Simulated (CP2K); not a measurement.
# GFN2-xTB run of CH7NSn (SMILES C[NH][SnH3])

What is the energy difference between two shapes of CH7NSn at GFN2-xTB? Input form: an ASE script.

The calculation is run with CP2K 2026.2.

2 further runs of the same task are left out: 2 set aside as unsound or not needed.

**1. Starting point**

The species is CH7NSn (10 atoms), meant as a singlet with charge 0. SMILES: `C[NH][SnH3]`. The shape is that of a PBE0-D4/def2-TZVP optimisation.

Bond lengths: C1–N2 1.451 Å, N2–Sn3 2.028 Å, C1–H4 1.095 Å, C1–H5 1.094 Å, C1–H6 1.101 Å, N2–H7 1.011 Å, Sn3–H8 1.705 Å, Sn3–H9 1.706 Å, Sn3–H10 1.718 Å. Some angles: C1–N2–Sn3 118.3°, C1–N2–H7 111.0°, Sn3–N2–H7 112.3°, N2–C1–H4 110.3°, N2–C1–H5 109.7°, N2–C1–H6 115.2°, N2–Sn3–H8 106.4°, N2–Sn3–H9 105.8°, N2–Sn3–H10 112.2°, H4–C1–H5 106.6°.

**2. Energy and forces at GFN2-xTB**

molecule.xyz

```xyz
10

C     -0.898400     0.758000    -0.879200
N     -0.343000    -0.532900    -0.516500
Sn     0.897300    -0.629400     1.085100
H     -1.664200     0.637600    -1.652700
H     -1.396800     1.201100    -0.011700
H     -0.168200     1.494600    -1.247500
H      0.037300    -1.004000    -1.326200
H      1.451700    -2.239000     1.169900
H     -0.052600    -0.195500     2.433700
H      2.220200     0.458400     0.948000
```

job.py

```python
import numpy as np
from ase.io import read
from ase.calculators.cp2k import CP2K

atoms = read("molecule.xyz")
atoms.set_cell([19.9, 19.7, 20.1])
atoms.center()
template = """
&FORCE_EVAL
   METHOD QUICKSTEP
   &DFT
      &QS
         METHOD XTB
         EPS_DEFAULT 1.0E-10
         &XTB
            GFN_TYPE TBLITE
            &TBLITE
               METHOD GFN2
            &END TBLITE
            CHECK_ATOMIC_CHARGES F
         &END XTB
      &END QS
      # no periodic images
      &POISSON
         PERIODIC NONE
         POISSON_SOLVER ANALYTIC
      &END POISSON
      &SCF
         SCF_GUESS ATOMIC
         EPS_SCF 1.0E-07
         MAX_SCF 150
         ADDED_MOS 4
         &DIAGONALIZATION
            ALGORITHM STANDARD
         &END DIAGONALIZATION
         &MIXING
            METHOD DIRECT_P_MIXING
            ALPHA 0.4
         &END MIXING
         &SMEAR ON
            METHOD FERMI_DIRAC
            ELECTRONIC_TEMPERATURE [K] 300
         &END SMEAR
      &END SCF
      &PRINT
         &MOMENTS
            PERIODIC F
            REFERENCE COM
            MAX_MOMENT 1
         &END MOMENTS
         &MO ON
            ENERGIES T
            OCCUPATION_NUMBERS T
            NDIGITS 6
            &EACH
               QS_SCF 0
            &END EACH
            ADD_LAST NUMERIC
         &END MO
         &HIRSHFELD OFF
         &END HIRSHFELD
      &END PRINT
   &END DFT
   &SUBSYS
   &END SUBSYS
&END FORCE_EVAL
"""
calc = CP2K(command="cp2k.psmp -s", label="job", inp=template, basis_set=None, basis_set_file=None, potential_file=None, pseudo_potential=None, xc=None, cutoff=None, max_scf=None, charge=None, uks=False,
            force_eval_method=None, print_level="LOW", poisson_solver=None, stress_tensor=False)
atoms.calc = calc
e = atoms.get_potential_energy()
f = atoms.get_forces()
print(f"energy = {e:.6f} eV")
print("forces (eV/angstrom):")
for s, v in zip(atoms.get_chemical_symbols(), f):
    print(f"{s:2s} {v[0]:10.5f} {v[1]:10.5f} {v[2]:10.5f}")
```

Command:

```console
OMP_NUM_THREADS=1 python job.py
```

Output:

```text
energy = -290.671964 eV
forces (eV/angstrom):
C    -0.18798    0.14736   -0.08259
N    -0.02955    0.20623    0.18543
Sn    0.05097   -0.06972    0.15363
H     0.14480   -0.12275    0.06142
H     0.14269   -0.14494   -0.04772
H    -0.00840   -0.18966    0.04148
H    -0.05587    0.08070   -0.09079
H    -0.15251    0.38053   -0.00787
H     0.25651   -0.12169   -0.33209
H    -0.16066   -0.16606    0.11910
```

job.out:

```text
CP2K| version string:                                       CP2K version 2026.2
 CP2K| Input file name                                                   job.inp

 GLOBAL| Basis set file name                                           BASIS_SET
 GLOBAL| Potential file name                                           POTENTIAL
 GLOBAL| Coordinate file name                                      __STD_INPUT__
 GLOBAL| Method name                                                        CP2K
 GLOBAL| Project name                                                        job
 GLOBAL| Run type                                                   ENERGY_FORCE
 GLOBAL| FFT library                                                       FFTW3
 GLOBAL| Diagonalization library                                       ScaLAPACK
 GLOBAL| Global print level                                                  LOW
 GLOBAL| Total number of message passing processes                             1
 GLOBAL| Number of threads for this process                                    1
 GLOBAL| CPU model name                                                  UNKNOWN

 GENERATE|  Preliminary Number of Bonds generated:                             0
 GENERATE|  Achieved consistency in connectivity generation.

[... 3 lines left out ...]
 *** WARNING in qs_kind_types.F:2330 :: Information provided in the input ***
[... 5 lines left out ...]
 *** WARNING in qs_kind_types.F:2330 :: Information provided in the input ***
[... 83 lines left out ...]
  *** SCF run converged in    21 steps ***
[... 2 lines left out ...]
  Repulsive potential energy:                                   0.08955481993586
[... 1 line left out ...]
  Self-consistent dispersion energy:                           -0.00471087762631
[... 2 lines left out ...]
  Electronic entropic energy:                                  -0.00000000000000
[... 2 lines left out ...]
  Total energy:                                               -10.68199860393322
[... 2 lines left out ...]
 TB_DIPOLE| Dipole type                                             non-periodic
[... 1 line left out ...]
 TB_DIPOLE| Moment [a.u.]           0.23673726      -0.01204129       0.15146105
[... 1 line left out ...]
 TB_DIPOLE| Derivative [a.u.]       0.00000000       0.00000000       0.00000000
[... 39 lines left out ...]
 -------------------------------------------------------------------------------
```

Wall time 1.2 s (1 thread of Arm Neoverse N1, shared host); peak memory 0.14 GiB.

**3. The distorted shape**

molecule.xyz

```xyz
10

C     -0.913654     0.767254    -0.870455
N     -0.297232    -0.535589    -0.534657
Sn     0.917682    -0.637292     1.109132
H     -1.673137     0.601934    -1.647707
H     -1.368478     1.214403     0.014989
H     -0.180402     1.513048    -1.248445
H      0.018769    -1.004433    -1.336636
H      1.465178    -2.251130     1.169039
H     -0.035451    -0.204341     2.443235
H      2.217024     0.446901     0.965884
```

run.py

```python
import numpy as np
from ase.io import read
from ase.calculators.cp2k import CP2K

atoms = read("molecule.xyz")
atoms.set_cell([19.9, 19.8, 20.1])
atoms.center()
cp2k_input = """
&FORCE_EVAL
  METHOD QS
  &DFT
    # Quickstep
    &QS
      METHOD XTB
      EPS_DEFAULT 1.0E-10
      &XTB
        GFN_TYPE TBLITE
        &TBLITE
          METHOD GFN2
        &END TBLITE
        CHECK_ATOMIC_CHARGES F
      &END XTB
    &END QS
    # isolated system
    &POISSON
      PERIODIC NONE
      POISSON_SOLVER ANALYTIC
    &END POISSON
    # self-consistent field
    &SCF
      SCF_GUESS ATOMIC
      EPS_SCF 1.0E-07
      MAX_SCF 150
      ADDED_MOS 4
      &DIAGONALIZATION
        ALGORITHM STANDARD
      &END DIAGONALIZATION
      &MIXING
        METHOD DIRECT_P_MIXING
        ALPHA 0.4
      &END MIXING
      &SMEAR ON
        METHOD FERMI_DIRAC
        ELECTRONIC_TEMPERATURE [K] 300
      &END SMEAR
    &END SCF
    &PRINT
      &MOMENTS
        PERIODIC F
        REFERENCE COM
        MAX_MOMENT 1
      &END MOMENTS
      &MO ON
        ENERGIES T
        OCCUPATION_NUMBERS T
        NDIGITS 6
        &EACH
          QS_SCF 0
        &END EACH
        ADD_LAST NUMERIC
      &END MO
      &HIRSHFELD OFF
      &END HIRSHFELD
    &END PRINT
  &END DFT
  # structure
  &SUBSYS
  &END SUBSYS
&END FORCE_EVAL
"""
calculator = CP2K(command="cp2k.psmp -s", label="qs", inp=cp2k_input, basis_set=None, basis_set_file=None, potential_file=None, pseudo_potential=None, xc=None, cutoff=None, max_scf=None, charge=None, uks=False,
            force_eval_method=None, print_level="LOW", poisson_solver=None, stress_tensor=False)
atoms.calc = calculator
print("E / eV:", round(atoms.get_potential_energy(), 6))
forces = atoms.get_forces()
print(np.array2string(forces, precision=5, suppress_small=True))
print("largest force / (eV/A): %.4f" % np.linalg.norm(forces, axis=1).max())
```

Command:

```console
OMP_NUM_THREADS=1 python run.py
```

Output:

```text
E / eV: -290.621604
[[ 0.63649 -0.40199 -0.28305]
 [-0.78209  1.41085  1.50132]
 [-0.16321 -0.19209 -0.31187]
 [ 0.18809  0.09471  0.33242]
 [-0.04437 -0.2901  -0.10578]
 [-0.27706 -0.39314  0.04576]
 [ 0.42605 -0.44502 -1.04554]
 [-0.14526  0.40919  0.02226]
 [ 0.19355 -0.11134 -0.28692]
 [-0.03219 -0.08108  0.13139]]
largest force / (eV/A): 2.2037
```

qs.out:

```text
CP2K| version string:                                       CP2K version 2026.2
 CP2K| Input file name                                                    qs.inp

 GLOBAL| Basis set file name                                           BASIS_SET
 GLOBAL| Potential file name                                           POTENTIAL
 GLOBAL| Coordinate file name                                      __STD_INPUT__
 GLOBAL| Method name                                                        CP2K
 GLOBAL| Project name                                                         qs
 GLOBAL| Run type                                                   ENERGY_FORCE
 GLOBAL| FFT library                                                       FFTW3
 GLOBAL| Diagonalization library                                       ScaLAPACK
 GLOBAL| Global print level                                                  LOW
 GLOBAL| Total number of message passing processes                             1
 GLOBAL| Number of threads for this process                                    1
 GLOBAL| CPU model name                                                  UNKNOWN

 GENERATE|  Preliminary Number of Bonds generated:                             0
 GENERATE|  Achieved consistency in connectivity generation.

[... 3 lines left out ...]
 *** WARNING in qs_kind_types.F:2330 :: Information provided in the input ***
[... 5 lines left out ...]
 *** WARNING in qs_kind_types.F:2330 :: Information provided in the input ***
[... 83 lines left out ...]
  *** SCF run converged in    21 steps ***
[... 2 lines left out ...]
  Repulsive potential energy:                                   0.09148309700149
[... 1 line left out ...]
  Self-consistent dispersion energy:                           -0.00467893633898
[... 2 lines left out ...]
  Electronic entropic energy:                                  -0.00000000000000
[... 2 lines left out ...]
  Total energy:                                               -10.68014790813725
[... 2 lines left out ...]
 TB_DIPOLE| Dipole type                                             non-periodic
[... 1 line left out ...]
 TB_DIPOLE| Moment [a.u.]           0.22729526       0.00369041       0.19348881
[... 1 line left out ...]
 TB_DIPOLE| Derivative [a.u.]       0.00000000       0.00000000       0.00000000
[... 39 lines left out ...]
 -------------------------------------------------------------------------------
```

It took 1.2 s on 1 thread of Arm Neoverse N1, shared host; peak memory 0.14 GiB.

**4. Outcome**

At GFN2-xTB:

```
                                                  quantity         value
                                 first shape: total energy  -10.68200 Eh
    first shape: dipole moment (from atomic charges alone)        0.71 D
                                  first shape: HOMO energy      -9.98 eV
                                  first shape: LUMO energy      -5.24 eV
                                first shape: HOMO–LUMO gap       4.74 eV
                             distorted shape: total energy  -10.68015 Eh
distorted shape: dipole moment (from atomic charges alone)        0.76 D
                              distorted shape: HOMO energy      -9.83 eV
                              distorted shape: LUMO energy      -5.19 eV
                            distorted shape: HOMO–LUMO gap       4.64 eV
                    energy change with the atoms displaced      0.050 eV
```

**Reading.** With the atoms displaced the energy rises by 0.05 eV (1.2 kcal/mol). The first shape isn't relaxed at this level, so the change isn't measured from a minimum. The dipole (first shape) comes from point charges on the atoms alone, without atomic dipoles, so it is partial. The dipole (distorted shape) comes from point charges on the atoms alone, without atomic dipoles, so it is partial.
